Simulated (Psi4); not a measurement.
# Si2NH6Cl (SMILES N[SiH]([SiH3])Cl): wB97X/6-31G(d) (spherical functions)

What is the vertical singlet–triplet gap of Si2NH6Cl at wB97X/6-31G* (spherical functions)? Input form: a Python script.

The results are computed with Psi4 1.11.

1 further run of the same task is left out (set aside as unsound or not needed). Runs told in other sessions of the task aren't counted.

### Step 1. The system as given

Si2NH6Cl: 10 atoms, total charge 0, spin state singlet. As SMILES, `N[SiH]([SiH3])Cl`. Geometry: relaxed at PBE0-D4/def2-TZVP. This is one conformer, not always the lowest.

Bond lengths: N1–Si2 1.706 Å, Si2–Si3 2.336 Å, Si2–Cl4 2.083 Å, N1–H5 1.008 Å, N1–H6 1.008 Å, Si2–H7 1.482 Å, Si3–H8 1.486 Å, Si3–H9 1.489 Å, Si3–H10 1.488 Å. Some angles: N1–Si2–Si3 109.4°, N1–Si2–Cl4 114.5°, Si3–Si2–Cl4 106.1°, N1–Si2–H7 107.1°, Si3–Si2–H7 114.7°, Cl4–Si2–H7 105.1°, Si2–N1–H5 120.5°, Si2–N1–H6 120.3°, Si2–Si3–H8 110.2°, Si2–Si3–H9 108.8°.

### Step 2. Energy and forces at wB97X/6-31G(d) (spherical functions)

Contents of job.py:

```python
import psi4

psi4.set_memory(2200000000)
psi4.set_num_threads(1)
psi4.set_output_file('output.dat', False)

m = psi4.geometry("""
0 1
N
Si 1 1.705634
Si 2 2.336297 1 109.44772
Cl 2 2.083387 1 114.54272 3 119.01357
H 1 1.007509 2 120.48504 4 71.57863
H 1 1.008073 5 111.11423 2 148.78875
H 2 1.48231 1 107.10852 5 -172.32826
H 3 1.485661 2 110.2115 7 -67.03576
H 3 1.489056 8 109.02836 2 119.35608
H 3 1.487594 8 109.32074 9 118.73318
symmetry c1
""")

options = {'basis': '6-31G*', 'reference': 'rks', 'puream': True, 'e_convergence': 1e-09, 'd_convergence': 1e-08, 'scf_type': 'pk', 'dft_radial_points': 99, 'dft_spherical_points': 590}
psi4.set_options(options)

e = psi4.gradient('wb97x')
print('gradient / Eh bohr^-1')
print(e.np.round(6))
for k, v in sorted(psi4.core.scalar_variables().items()):
    print(f'{k:45s} {v:18.10f}')
```

Run with:

```sh
$ python job.py
```

output.dat (excerpt; [...] marks lines left out):

```text
[...]
  Running in c1 symmetry.
[...]
  Nuclear repulsion =  274.285807318419700
[...]
  Multiplicity = 1
[...]
  Nalpha       = 29
  Nbeta        = 29
[...]
    Number of basis functions: 80
[...]
   @RKS iter   1: -1097.38217764908541   -4.94015e-01   6.93848e-03 DIIS/ADIIS
[...]
   @RKS iter  11: -1097.52826971299032   -7.73070e-12   6.51879e-09 DIIS
[...]
    Orbital Energies [Eh]
    ---------------------
    Doubly Occupied:
       1A   -101.471259     2A    -66.159485     3A    -66.108197
       4A    -14.402656     5A     -9.525056     6A     -7.284329
       7A     -7.278396     8A     -7.278184     9A     -5.416869
      10A     -5.376697    11A     -3.774328    12A     -3.771870
      13A     -3.770793    14A     -3.731606    15A     -3.731485
      16A     -3.731260    17A     -0.996781    18A     -0.937872
      19A     -0.692911    20A     -0.636261    21A     -0.616847
      22A     -0.526726    23A     -0.490311    24A     -0.459097
      25A     -0.455130    26A     -0.445779    27A     -0.417557
      28A     -0.383616    29A     -0.372641
[...]
  @RKS Final Energy: -1097.52826971299032
   => Energetics <=
    Nuclear Repulsion Energy =            274.2858073184196996
    One-Electron Energy =               -2062.8907396659487858
    Two-Electron Energy =                 750.4637155985133177
    DFT Exchange-Correlation Energy =     -59.3870529639746820
    Empirical Dispersion Energy =           0.0000000000000000
    VV10 Nonlocal Energy =                  0.0000000000000000
    Total Energy =                      -1097.5282697129903227
[...]
 Multipole Moments:
 ------------------------------------------------------------------------------------
     Multipole            Electronic (a.u.)      Nuclear  (a.u.)        Total (a.u.)
 ------------------------------------------------------------------------------------
 L = 1.  Multiply by 2.5417464519 to convert [e a0] to [Debye]
 Dipole X            :          4.2525193           -4.6160973           -0.3635779
 Dipole Y            :          5.6612500           -5.8691864           -0.2079364
 Dipole Z            :          2.1911360           -3.0273021           -0.8361661
 Magnitude           :                                                    0.9352006
[...]
  -Total Gradient:
     Atom            X                  Y                   Z
    ------   -----------------  -----------------  -----------------
       1        0.001262197397     0.000593616070     0.003775867144
       2        0.003235994511     0.003459074605    -0.006358780832
       3       -0.000088221352    -0.001650419310     0.000669987107
       4       -0.002811165466    -0.001987773978    -0.001405795475
       5       -0.002025416185     0.002147143886     0.001743744330
       6        0.000676027221    -0.002756111017     0.001486033485
       7       -0.000136628147    -0.000035039381    -0.000017839518
       8        0.000038065979     0.000163363762    -0.000090120501
       9        0.000091159039     0.000173446942    -0.000065412940
      10       -0.000002264029    -0.000023124419     0.000035875851
[...]
```

On the terminal:

```text
gradient / Eh bohr^-1
[[ 1.262e-03  5.940e-04  3.776e-03]
 [ 3.236e-03  3.459e-03 -6.359e-03]
 [-8.800e-05 -1.650e-03  6.700e-04]
 [-2.811e-03 -1.988e-03 -1.406e-03]
 [-2.025e-03  2.147e-03  1.744e-03]
 [ 6.760e-04 -2.756e-03  1.486e-03]
 [-1.370e-04 -3.500e-05 -1.800e-05]
 [ 3.800e-05  1.630e-04 -9.000e-05]
 [ 9.100e-05  1.730e-04 -6.500e-05]
 [-2.000e-06 -2.300e-05  3.600e-05]]
CURRENT ENERGY                                  -1097.5282697130
CURRENT REFERENCE ENERGY                        -1097.5282697130
DD SOLVATION ENERGY                                 0.0000000000
DFT FUNCTIONAL TOTAL ENERGY                     -1097.5282697130
DFT TOTAL ENERGY                                -1097.5282697130
DFT VV10 ENERGY                                     0.0000000000
DFT XC ENERGY                                     -59.3870529640
GRID ELECTRONS ALPHA                               28.9999990637
GRID ELECTRONS BETA                                28.9999990637
GRID ELECTRONS TOTAL                               57.9999981273
NUCLEAR REPULSION ENERGY                          274.2858073184
ONE-ELECTRON ENERGY                             -2062.8907396659
PCM POLARIZATION ENERGY                             0.0000000000
PE ENERGY                                           0.0000000000
SCF ITERATION ENERGY                            -1097.5282697130
SCF ITERATIONS                                     11.0000000000
SCF TOTAL ENERGY                                -1097.5282697130
TWO-ELECTRON ENERGY                               750.4637155985
XC GRID RADIAL POINTS                              99.0000000000
XC GRID SPHERICAL POINTS                          590.0000000000
XC GRID TOTAL POINTS                           550903.0000000000
```

It took 18 s on 1 thread of AMD EPYC 9R45 (Zen 5), shared host; peak memory 1.3 GiB.

### Step 3. The triplet at the same level

Contents of run.py:

```python
import psi4

psi4.set_memory('2200 MB')
psi4.set_num_threads(1)
psi4.set_output_file('output.dat', False)

molecule = psi4.geometry("""
0 3
N     -0.500400     1.640400    -0.476600
Si    -0.088700     0.024400    -0.834700
Si     0.678000    -1.030800     1.103600
Cl    -1.669600    -1.135800    -1.538400
H     -1.066800     1.857300     0.327900
H     -0.657600     2.302300    -1.220500
H      0.889100     0.060000    -1.948200
H      0.872200    -2.482600     0.855100
H     -0.336100    -0.853800     2.179500
H      1.962900    -0.432600     1.555400
symmetry c1
""")

options = {'basis': '6-31G*', 'reference': 'uks', 'puream': True, 'e_convergence': 1e-09, 'd_convergence': 1e-08, 'scf_type': 'pk', 'dft_radial_points': 99, 'dft_spherical_points': 590, 'maxiter': 100}
psi4.set_options(options)

energy_value, wavefunction = psi4.gradient('WB97X', molecule=molecule, return_wfn=True)
print('gradient / Eh bohr^-1')
print(energy_value.np.round(6))
print(f'energy = {wavefunction.energy():.10f} Eh')
```

Run with:

```sh
$ python run.py
```

output.dat (excerpt; [...] marks lines left out):

```text
[...]
  Running in c1 symmetry.
[...]
  Nuclear repulsion =  274.285791659090762
[...]
  Multiplicity = 3
[...]
  Nalpha       = 30
  Nbeta        = 28
[...]
    Number of basis functions: 80
[...]
   @UKS iter   1: -1097.09762118472167   -2.09459e-01   7.51898e-03 ADIIS/DIIS
[...]
   @UKS iter  28: -1097.28309178934660   -2.36469e-11   9.36336e-09 DIIS
[...]
   @S^2 Observed:                2.005441488E+00
[...]
  @UKS Final Energy: -1097.28309178934660
   => Energetics <=
    Nuclear Repulsion Energy =            274.2857916590907621
    One-Electron Energy =               -2061.4901154658577980
    Two-Electron Energy =                 749.2600232377377552
    DFT Exchange-Correlation Energy =     -59.3387912203171695
    Empirical Dispersion Energy =           0.0000000000000000
    VV10 Nonlocal Energy =                  0.0000000000000000
    Total Energy =                      -1097.2830917893463720
  UHF NO Occupations:
  HONO-2 :   28  A 1.9990354
  HONO-1 :   29  A 1.0000000
[...]
  -Total Gradient:
     Atom            X                  Y                   Z
    ------   -----------------  -----------------  -----------------
       1       -0.001791219719    -0.001064611241    -0.007631761658
       2       -0.001219721012     0.004797553338     0.014650519609
       3       -0.004449902465     0.002728007691    -0.003509821533
       4       -0.006832938292     0.005357743525    -0.006917030015
       5        0.005185413392     0.002254592152    -0.003422027348
       6       -0.008587443676    -0.009144681578     0.008565979085
       7        0.002394796732    -0.007991079175     0.010743353216
       8        0.008346503136     0.005313543516     0.000826853998
       9        0.003940529804     0.006956653542    -0.017823317067
      10        0.002752638373    -0.009016621828     0.004504441078
[...]
```

On the terminal:

```text
gradient / Eh bohr^-1
[[-0.001791 -0.001065 -0.007632]
 [-0.00122   0.004798  0.014651]
 [-0.00445   0.002728 -0.00351 ]
 [-0.006833  0.005358 -0.006917]
 [ 0.005185  0.002255 -0.003422]
 [-0.008587 -0.009145  0.008566]
 [ 0.002395 -0.007991  0.010743]
 [ 0.008347  0.005314  0.000827]
 [ 0.003941  0.006957 -0.017823]
 [ 0.002753 -0.009017  0.004504]]
energy = -1097.2830917893 Eh
```

Run time: 43 s. Hardware: 1 thread of AMD EPYC 9R45 (Zen 5), shared host; peak memory 1.3 GiB.

### Step 4. Results

At wB97X/6-31G* (spherical functions):

```
                                        quantity           value
                           singlet: total energy  -1097.52827 Eh
                          singlet: dipole moment          2.38 D
                            singlet: HOMO energy       -10.14 eV
                            singlet: LUMO energy         2.23 eV
                          singlet: HOMO–LUMO gap        12.37 eV
               singlet: largest force on an atom      0.408 eV/Å
                           triplet: total energy  -1097.28309 Eh
                          triplet: dipole moment          2.07 D
     triplet: HOMO energy (highest over α and β)        -3.68 eV
                                   triplet: ⟨S²⟩           2.005
               triplet: largest force on an atom      1.005 eV/Å
vertical energy of the triplet above the singlet        6.672 eV
```

What this shows: At this shape the triplet lies 6.67 eV (154 kcal/mol) above the singlet. The largest force (singlet) is 0.41 eV/Å: the shape isn't a stationary point for this species at this level.
